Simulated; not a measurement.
# Lu2Au: from a guess to a relaxed structure, part 2 of 2

The task: take a trial cell of Lu2Au to zero force and stress.

DFT PBE, scalar-relativistic, plane waves, PAW. The steps go on from the part before.

**4. Final relaxation**

The end of the coarse run is made exact in the group found at a tolerance of 0.06 Å and reduced to its primitive cell.

File input.yaml:

```yaml
crystal:
  lattice:
    - [0.0, 3.4439856434, 3.4439856434]
    - [3.4439856434, 0.0, 3.4439856434]
    - [3.4439856434, 3.4439856434, 0.0]
  atoms:
    - { symbol: Lu, position: [0.25, 0.25, 0.25] }
    - { symbol: Lu, position: [0.75, 0.75, 0.75] }
    - { symbol: Au, position: [0.0, 0.0, 0.0] }
basis:
  ecutwfc: 420
kpoints:
  mp_grid: { grid: [12, 12, 12] }
hamiltonian:
  xc: pbe
scf:
  occupations: { method: gaussian, width: 0.1 }
output:
  forces: true
  stress: true
  eigenvalues: true
  write_density: true
  write_potential: true
  elf: true
  volumetric_format: npy
relax:
  adjacent_minimum: "off"
  f_tol: 0.01
  max_steps: 80
  cell: { stress_tol: 0.05 }
```

Started as:

```console
> dft run input.yaml --threads 1 --pin off --max-ram 2560MiB --backend cpu --events-out ev --progress --plain --runs-dir out
```

Standard output (excerpt; [...] marks lines left out):

```text
Warning: RAYON_NUM_THREADS=1 ignored (pool sized by the plan → 1); use --threads N
[...]
Pseudopotentials: kind: paw
Pseudopotential: Lu, paw, valence charge 25, recommended cutoff 420 eV (normal), Lu.paw
Pseudopotential: Au, paw, valence charge 19, recommended cutoff 420 eV (normal), Au.paw
Functional definition: PBE
[...]
Crystal: 3 atoms, lattice volume = 81.698 Å³
Basis set: ecut = 420 eV, 1639 PW (Γ), exchange–correlation on 72×72×72 points (8 copies of the dense FFT grid, shifted against one another)
Bands: 42, of which v1, the nominal top of the filled ones, is band 35 counted from 1 (34 counted from 0)
Symmetry: 48 space group operations
Space group: Fm-3m (ITA 225), of the structure as read, at distance tolerance 4.3e-5 Å
k-points: 72 of 1728
[...]
SCF iter   1: F=—  HF=-42615.569361 eV  |F-HF|=—  |Δ(HF+E_count)|=         —  Δρ=1.79e-3  dr2=5.21e-3  ethr=1.77e-3  ⟨swp⟩=5.3  Hψ=13517  notcnv=0
[...]
  atom   1  Lu     0.00000000    -0.00000000     0.00000000
  atom   2  Lu     0.00000000    -0.00000000     0.00000000
  atom   3  Au    -0.00000000    -0.00000000    -0.00000000
[...]
--- Stress (GPa, compression-positive) ---
        0.039028       0.000000       0.000000
        0.000000       0.039028       0.000000
       -0.000000       0.000000       0.039028
  P = ⅓ Tr σ = 0.0390 GPa (0.390 kbar)
--- Band table (eV; the first three rows and the last of 72) ---
[...]
--- Relaxed structure (1 steps of the walk, 1 accepted, 1 SCFs on fresh bases) ---
  F+E_penalty+E_count = -42615.56773333 eV   max|allowed force component| = 2.467e-17 eV/Å   (the final SCF, on the basis selected at the relaxed cell)
  cell:  # Å, volume = 81.6985 Å³
    - [0.0, 3.4439856434, 3.4439856434]
    - [3.4439856434, 0.0, 3.4439856434]
    - [3.4439856434, 3.4439856434, 0.0]
  atoms:
    - { symbol: Lu, position: [0.24999999999999997, 0.24999999999999997, 0.24999999999999997] }
    - { symbol: Lu, position: [0.7499999999999999, 0.7499999999999999, 0.7499999999999999] }
    - { symbol: Au, position: [0.0, 0.0, 0.0] }
```

Wall time 36 s (1 thread of Arm Neoverse V2, shared host); peak memory 0.5 GiB.

The steps of the relaxation:

| step | E - E(step 1) (eV/cell) | largest force component (eV/Å) | pressure (GPa) | volume (Å³) |
| --- | --- | --- | --- | --- |
| 1 | 0.0000 | 0.0000 | 0.04 | 81.70 |
| 2 | 0.0000 | 0.0000 | 0.04 | 81.70 |

Step 1 is the start. Step 2 repeats the geometry before it on a plane-wave basis chosen anew for that cell, so its energy need not be comparable with the rows above.

Lengths and angles in the start's conventional setting:

|  | before | after | change |
| --- | --- | --- | --- |
| a (Å) | 6.888 | 6.888 | 0.0 % |
| b (Å) | 6.888 | 6.888 | 0.0 % |
| c (Å) | 6.888 | 6.888 | 0.0 % |
| volume (Å³/atom) | 27.23 | 27.23 | 0.0 % |
| shortest distance (Å) | 2.983 | 2.983 | 0.0 % |
| space group (0.01 Å) | Fm-3m | Fm-3m | same |

Forces and stress were held to the start's 48 operations: a distortion of lower symmetry was not tested.

Axes a, b and c in the maps are those of this run's conventional cell (a, b, c = 6.888, 6.888, 6.888 Å).

Density in a lattice plane of the grid's cell (edges 6.89 and 6.89 Å, at 0.250 of the third edge), which holds Lu.

Ten even steps from '0' (0.10 e/Å³) to '9' (43.47 e/Å³):
```
000000000000000000000000
000000000000000000000000
000000100000000000100000
000003530000000003530000
000016961000000016961000
000003530000000003530000
000000100000000000100000
000000000000000000000000
000000000000000000000000
000000000000000000000000
000000000000000000000000
000000000000000000000000
000000100000000000100000
000003530000000003530000
000016961000000016961000
000003530000000003530000
000000100000000000100000
000000000000000000000000
000000000000000000000000
000000000000000000000000
```
Columns run along the first of these edges and rows up along the second, over one cell in 24 and 20 even steps from the bottom left corner. Atoms in the plane (fractional): Lu at (0.25, 0.25), Lu at (0.75, 0.75), Lu at (0.25, 0.75), Lu at (0.75, 0.25).

ELF in the same plane.

Ten even steps from '0' (0.08) to '9' (0.87):
```
544200000244544200000244
431001210013431001210013
310157875101310157875101
100499999400100499999400
000599999500000599999500
100499999400100499999400
310157875101310157875101
431001210013431001210013
544200000244544200000244
555421012455555421012455
544200000244544200000244
431001210013431001210013
310157875101310157875101
100499999400100499999400
000599999500000599999500
100499999400100499999400
310157875101310157875101
431001210013431001210013
544200000244544200000244
555421012455555421012455
```
Columns run along the first of these edges and rows up along the second, over one cell in 24 and 20 even steps from the bottom left corner. Atoms in the plane (fractional): Lu at (0.25, 0.25), Lu at (0.75, 0.75), Lu at (0.25, 0.75), Lu at (0.75, 0.25).

Both are smooth fields of the valence electrons: close to the nuclei they are not physical.

Outside the cores ELF peaks at 0.48 between the atoms, 1.9 Å from Au.

**5. Variant: mp_grid.grid [4, 4, 4], xc r2scan, ecutwfc left out**

File input.yaml:

```yaml
crystal:
  lattice:
    - [0.0, 3.4439856434, 3.4439856434]
    - [3.4439856434, 0.0, 3.4439856434]
    - [3.4439856434, 3.4439856434, 0.0]
  atoms:
    - { symbol: Lu, position: [0.25, 0.25, 0.25] }
    - { symbol: Lu, position: [0.75, 0.75, 0.75] }
    - { symbol: Au, position: [0.0, 0.0, 0.0] }
kpoints:
  mp_grid: { grid: [4, 4, 4] }
hamiltonian:
  xc: r2scan
scf:
  occupations: { method: gaussian, width: 0.1 }
output:
  forces: true
  eigenvalues: true
  stress: true
```

Started as:

```console
> dft run input.yaml --threads 1 --pin off --max-ram 2560MiB --backend cpu --events-out ev --progress --plain --runs-dir out
```

Standard output (excerpt; [...] marks lines left out):

```text
Warning: RAYON_NUM_THREADS=1 ignored (pool sized by the plan → 1); use --threads N
[...]
Pseudopotentials: kind: paw
Pseudopotential: Lu, paw, valence charge 25, recommended cutoff 500 eV (meta_gga), Lu.paw
Pseudopotential: Au, paw, valence charge 19, recommended cutoff 500 eV (meta_gga), Au.paw
Functional definition: r2SCAN
[...]
Crystal: 3 atoms, lattice volume = 81.698 Å³
Basis set: ecut = 500 eV, 2085 PW (Γ), exchange–correlation on 144×144×144 points (64 copies of the dense FFT grid, shifted against one another)
Bands: 42, of which v1, the nominal top of the filled ones, is band 35 counted from 1 (34 counted from 0)
Symmetry: 48 space group operations
Space group: Fm-3m (ITA 225), of the structure as read, at distance tolerance 4.3e-5 Å
k-points: 8 of 64
[...]
SCF iter   1: F=—  HF=-42652.600897 eV  |F-HF|=—  |Δ(HF+E_count)|=         —  Δρ=9.23e-3  dr2=7.43e-2  dr2_τ=4.30e-2  ethr=1.77e-3  ⟨swp⟩=5.1  Hψ=1269  notcnv=0
[...]
SCF iter   7: F=-42652.583888 eV  HF=-42652.583888 eV  |F-HF|=2.23e-8  |Δ(HF+E_count)|=   3.23e-7  Δρ=6.49e-6  dr2=3.51e-8  dr2_τ=1.49e-9  ethr=1.45e-10  ⟨swp⟩=9.0  Hψ=2126  notcnv=0
[...]
SCF converged after 7 iterations
Free energy (F): -42652.583888 eV
[...]
E sigma→0 (E₀):  -42652.580104 eV
Entropy (-TS):   -0.007566 eV (-2.522 meV/atom)
Fermi energy:    14.112525 eV
[...]
--- Forces (eV/Å), atoms counted from 1 ---
  atom   1  Lu     0.00000000    -0.00000000     0.00000000
  atom   2  Lu     0.00000000     0.00000000     0.00000000
  atom   3  Au    -0.00000000     0.00000000     0.00000000
[...]
--- Stress (GPa, compression-positive) ---
       -2.056862      -0.000000       0.000000
       -0.000000      -2.056862      -0.000000
        0.000000      -0.000000      -2.056862
  P = ⅓ Tr σ = -2.0569 GPa (-20.569 kbar)
--- Band table (eV; the first three rows and the last of 8) ---
[...]
```

Wall time 5 s (1 thread of Arm Neoverse V2, shared host); peak memory 0.53 GiB.

```csv
run,ending,energy change,pressure (GPa),gap (eV),force (eV/Å),cycles,time
step 4,converged,-,0.0,0.00,0.00,-,36 s
variant,converged,not comparable,-2.1,0.00,0.00,7,5 s
```

After a change of functional the difference of the totals has no physical meaning; the pressure goes from 0.0 to -2.1 GPa. The k-point mesh and cutoff changed too.

**6. Summary of results**

What follows sums up all 2 parts. Changes of volume or cell count from the first structure of part 1.

| quantity | value |
| --- | --- |
| symmetry at the end (tolerance 0.05 Å) | space group Fm-3m (No. 225) |
| conventional cell | a = 6.888 Å, b = 6.888 Å, c = 6.888 Å, α = 90.00°, β = 90.00°, γ = 90.00° |
| volume | 27.23 Å³/atom |
| energy over the elements | -0.46 eV/atom |
| gap on the mesh | none (metal) |

In words: The space group Fm-3m (No. 225) is kept, and the volume per atom grows by 12.9 % from the first guess. It lies below the elements, which doesn't yet make it stable: competing phases were not computed in this session. No finished test with a distortion of lower symmetry is shown, so the end may be a saddle point. The runs treat Au, Lu without spin-orbit coupling.
